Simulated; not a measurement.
## CH6BNS, SMILES BNCS: vertical energies of changing the electron count, step by step

With the program's Python interface.

At the Python prompt:
```pycon
>>> import dft as az
>>> def single_point(molecule, charge=0, unpaired=0):
...     calc = molecule.calculation().basis(gaussian="def2-SVPD").functional("cam_b3lyp")
...     if charge:
...         calc = calc.charge(charge)
...     if unpaired:
...         calc = calc.spin("collinear", total=unpaired)
...     report = calc.run().report
...     if report["published_state_doubts"]:
...         print("  doubts:", report["published_state_doubts"])
...     return report["free_energy_ev"]
...
>>> mol = (
...     az.Crystal.molecule()
...     .atom("B", (-1.2459, 0.9113, -0.045))
...     .atom("N", (-0.0207, 0.5316, 0.6714))
...     .atom("C", (0.2961, -0.8603, 0.3675))
...     .atom("S", (1.0712, -1.0543, -1.3127))
...     .atom("H", (-1.3354, 0.9537, -1.2557))
...     .atom("H", (-2.2331, 1.3314, 0.5619))
...     .atom("H", (0.7864, 1.1593, 0.3564))
...     .atom("H", (-0.513, -1.512, 0.5116))
...     .atom("H", (1.1084, -1.1774, 1.1451))
...     .atom("H", (2.169, -0.3345, -0.9976))
... )
>>> # delta-SCF style differences, no relaxation
>>> parent = single_point(mol, 0, 0)
>>> cation = single_point(mol, 1, 1)
>>> print(f"E(N)   = {parent:.5f} eV")
E(N)   = -14128.28382 eV
>>> print(f"E(N-1) = {cation:.5f} eV  (1 unpaired)")
E(N-1) = -14119.29240 eV  (1 unpaired)
>>> print(f"vertical ionisation energy {cation - parent:.3f} eV")
vertical ionisation energy 8.991 eV
>>> anion = single_point(mol, -1, 1)
>>> print(f"E(N+1) = {anion:.5f} eV  (1 unpaired)")
E(N+1) = -14128.15675 eV  (1 unpaired)
>>> print(f"vertical electron affinity {parent - anion:.3f} eV" + ("" if anion < parent else " (unbound in this basis)"))
vertical electron affinity -0.127 eV (unbound in this basis)
>>> print(f"fundamental gap IP - EA = {cation + anion - 2 * parent:.3f} eV")
fundamental gap IP - EA = 9.119 eV
```

At this unrelaxed geometry removing an electron costs 8.99 eV and an added one is unbound in this basis (by 0.13 eV).

Notes:
- Total energies depend on the basis set; only differences at equal settings carry meaning.
- The geometry is a force-field or estimated start, not a minimum of this method, and the basis set is short of its limit. All parts are taken at fixed geometry, without zero-point energy. At an unrelaxed start these energies can be a whole eV from those at the minimum, and a small affinity can change sign.
- A negative electron affinity means that the anion is unbound here; its size hangs on the basis and tends to about zero as the basis grows, and so does its part in any gap built on it.
- Wall time of the script: 47 s on 1 thread of Arm Neoverse V2 (shared host), peak memory 0.61 GiB.
